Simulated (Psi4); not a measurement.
# UTPSSh/def2-SVPD run of C2H2Br (SMILES C=[C]Br)

Aim: the vertical doublet–quartet gap of C2H2Br at UTPSSh/def2-SVPD, from 2 runs. 

Program for the calculation: Psi4 1.11.

2 further runs of the same task are left out: 2 set aside as unsound or not needed.

### 1 The structure to begin with

The species is C2H2Br (5 atoms), meant as a doublet with charge 0. SMILES: `C=[C]Br`. The shape is that of a GFN2-xTB optimisation.

Bond lengths: C1–C2 1.297 Å, C2–Br3 1.827 Å, C1–H4 1.088 Å, C1–H5 1.079 Å. Angles: C1–C2–Br3 136.8°, C2–C1–H4 124.6°, C2–C1–H5 120.2°, H4–C1–H5 115.1°.

### 2 The energy at UTPSSh/def2-SVPD

input.json reads:

```json
{
  "schema_name": "qcschema_input",
  "schema_version": 1,
  "molecule": {
    "schema_name": "qcschema_molecule",
    "schema_version": 2,
    "symbols": ["C", "C", "Br", "H", "H"],
    "geometry": [1.06521972, -0.28389356, -0.29468389, -1.28718695, -0.67771248, 0.27306543, -4.02396391, 1.24525393, 1.12642795, 1.95503506, 1.56807584, -0.37008396, 2.29089608, -1.85174263, -0.73470662],
    "molecular_charge": 0,
    "molecular_multiplicity": 2,
    "fix_symmetry": "c1",
    "fix_com": true,
    "fix_orientation": true
  },
  "driver": "energy",
  "model": {
    "method": "tpssh",
    "basis": "def2-SVPD"
  },
  "keywords": {
    "reference": "uks",
    "puream": true,
    "e_convergence": 1e-09,
    "d_convergence": 1e-08,
    "scf_type": "pk",
    "dft_radial_points": 99,
    "dft_spherical_points": 590,
    "maxiter": 200,
    "scf_properties": ["LOWDIN_CHARGES", "QUADRUPOLE", "MAYER_INDICES"]
  }
}
```

The run is started by

```console
$ psi4 --qcschema input.json -n 1 --memory 1600MB
```

stdout:

```text
[...]
  Running in c1 symmetry.
[...]
  Nuclear repulsion =  133.368934022244588
[...]
  Multiplicity = 2
[...]
  Nalpha       = 25
  Nbeta        = 24
[...]
    Number of basis functions: 97
[...]
   @UKS iter   1: -2650.57229351673595   -1.22949e+00   1.48340e-02 ADIIS/DIIS
[...]
   @UKS iter  15: -2651.02753174363943   -1.36424e-12   3.57525e-09 DIIS
[...]
   @S^2 Observed:                7.624788237E-01
[...]
    Orbital Energies [Eh]
    ---------------------
    Alpha Occupied:
       1A   -482.527574     2A    -62.274149     3A    -56.077196
       4A    -56.073610     5A    -56.073222     6A    -10.198376
       7A    -10.144844     8A     -8.646725     9A     -6.472189
      10A     -6.459606    11A     -6.458569    12A     -2.595400
      13A     -2.592072    14A     -2.591273    15A     -2.581561
      16A     -2.581549    17A     -0.828111    18A     -0.733271
      19A     -0.540791    20A     -0.456478    21A     -0.434556
      22A     -0.352116    23A     -0.329684    24A     -0.260130
      25A     -0.232140
    Alpha Virtual:
[...]
  @UKS Final Energy: -2651.02753174363943
   => Energetics <=
    Nuclear Repulsion Energy =            133.3689340222445878
    One-Electron Energy =               -3949.2509644414967624
    Two-Electron Energy =                1257.5575856891730382
    DFT Exchange-Correlation Energy =     -92.7030870135597809
    Empirical Dispersion Energy =           0.0000000000000000
    VV10 Nonlocal Energy =                  0.0000000000000000
    Total Energy =                      -2651.0275317436394289
[...]
 Multipole Moments:
 ------------------------------------------------------------------------------------
     Multipole            Electronic (a.u.)      Nuclear  (a.u.)        Total (a.u.)
 ------------------------------------------------------------------------------------
 L = 1.  Multiply by 2.5417464519 to convert [e a0] to [Debye]
 Dipole X            :        138.2632034         -137.9246091            0.3385943
 Dipole Y            :        -37.3983414           37.5305845            0.1322431
 Dipole Z            :        -38.2659972           38.1904769           -0.0755203
 Magnitude           :                                                    0.3712650
 L = 2.  Multiply by 1.3450342976 to convert [e a0^2] to [Debye ang]
 Quadrupole XX       :       -614.0330454          592.5496209          -21.4834245
 Quadrupole XY       :        172.3240649         -173.1368954           -0.8128305
[...]
```

The result, in JSON:

```text
{
 "driver": "energy",
 "model": {
  "method": "tpssh",
  "basis": "def2-SVPD"
 },
 "success": true,
 "return_result": -2651.0275317436394,
 "properties": {
  "calcinfo_nbasis": 97,
  "calcinfo_nmo": 97,
  "calcinfo_nalpha": 25,
  "calcinfo_nbeta": 24,
  "calcinfo_natom": 5,
  "nuclear_repulsion_energy": 133.3689340222446,
  "return_energy": -2651.0275317436394,
  "scf_one_electron_energy": -3949.2509644414968,
  "scf_two_electron_energy": 1257.557585689173,
  "scf_xc_energy": -92.70308701355978,
  "scf_dipole_moment": [0.33859434193465177, 0.13224310507679604, -0.0755203136288145],
  "scf_total_energy": -2651.0275317436394,
  "scf_iterations": 15
 }
}
```

It took 39 s on 1 thread of Intel Xeon 6975P-C (Granite Rapids), shared host; peak memory 0.82 GiB.

### 3 The quartet

job.inp reads:

```
memory 1600 MB

molecule {
  0 4
  C      0.563690    -0.150230    -0.155940
  C     -0.681150    -0.358630     0.144500
  Br    -2.129390     0.658960     0.596080
  H      1.034560     0.829790    -0.195840
  H      1.212290    -0.979900    -0.388790
  symmetry c1
  no_reorient
  no_com
}

set basis def2-SVPD
set reference uks
set puream true
set e_convergence 1e-09
set d_convergence 1e-08
set scf_type pk
set dft_radial_points 99
set dft_spherical_points 590
set maxiter 200

e, wfn = energy('tpssh', return_wfn=True)
oeprop(wfn, 'LOWDIN_CHARGES', 'MAYER_INDICES', 'WIBERG_LOWDIN_INDICES')
print_variables()
```

The run is started by

```console
$ psi4 -i job.inp -o job.out -n 1
```

job.out:

```text
[...]
  Running in c1 symmetry.
[...]
  Nuclear repulsion =  133.368933938146881
[...]
  Multiplicity = 4
[...]
  Nalpha       = 26
  Nbeta        = 23
[...]
    Number of basis functions: 97
[...]
   @UKS iter   1: -2650.19181732473635   -8.49019e-01   1.53234e-02 DIIS/ADIIS
[...]
   @UKS iter  15: -2650.87259821535690   -4.54747e-12   3.44760e-09 DIIS
[...]
   @S^2 Observed:                3.760768751E+00
[...]
    Orbital Energies [Eh]
    ---------------------
    Alpha Occupied:
       1A   -482.535367     2A    -62.281212     3A    -56.083894
       4A    -56.081199     5A    -56.080548     6A    -10.185867
       7A    -10.153671     8A     -8.653709     9A     -6.477729
      10A     -6.467746    11A     -6.465940    12A     -2.601292
      13A     -2.598823    14A     -2.597459    15A     -2.589627
      16A     -2.589578    17A     -0.841227    18A     -0.758739
      19A     -0.552511    20A     -0.465710    21A     -0.441188
      22A     -0.389591    23A     -0.333220    24A     -0.299446
      25A     -0.236394    26A     -0.107147
    Alpha Virtual:
[...]
  @UKS Final Energy: -2650.87259821535690
   => Energetics <=
    Nuclear Repulsion Energy =            133.3689339381468812
    One-Electron Energy =               -3948.8089937068966719
    Two-Electron Energy =                1257.3251742580357586
    DFT Exchange-Correlation Energy =     -92.7577127046427705
    Empirical Dispersion Energy =           0.0000000000000000
    VV10 Nonlocal Energy =                  0.0000000000000000
    Total Energy =                      -2650.8725982153569021
[...]
 Multipole Moments:
 ------------------------------------------------------------------------------------
     Multipole            Electronic (a.u.)      Nuclear  (a.u.)        Total (a.u.)
 ------------------------------------------------------------------------------------
 L = 1.  Multiply by 2.5417464519 to convert [e a0] to [Debye]
 Dipole X            :        138.1678784         -137.9246092            0.2432691
 Dipole Y            :        -37.4316050           37.5305845            0.0989795
 Dipole Z            :        -38.2442820           38.1904768           -0.0538051
 Magnitude           :                                                    0.2680892
[...]
```

It took 39 s on 1 thread of Intel Xeon 6975P-C (Granite Rapids), shared host; peak memory 0.82 GiB.

### 4 Results

At UTPSSh/def2-SVPD:

| quantity | value |
| --- | --- |
| doublet: total energy | -2651.02753 Eh |
| doublet: dipole moment | 0.94 D |
| doublet: HOMO energy (highest over α and β) | -6.32 eV |
| doublet: LUMO energy (lowest over α and β) | -3.00 eV |
| doublet: ⟨S²⟩ | 0.762 |
| quartet: total energy | -2650.87260 Eh |
| quartet: dipole moment | 0.68 D |
| quartet: HOMO energy (highest over α and β) | -2.92 eV |
| quartet: ⟨S²⟩ | 3.761 |
| vertical energy of the quartet above the doublet | 4.216 eV |

At this shape the quartet lies 4.22 eV (407 kJ/mol) above the doublet.
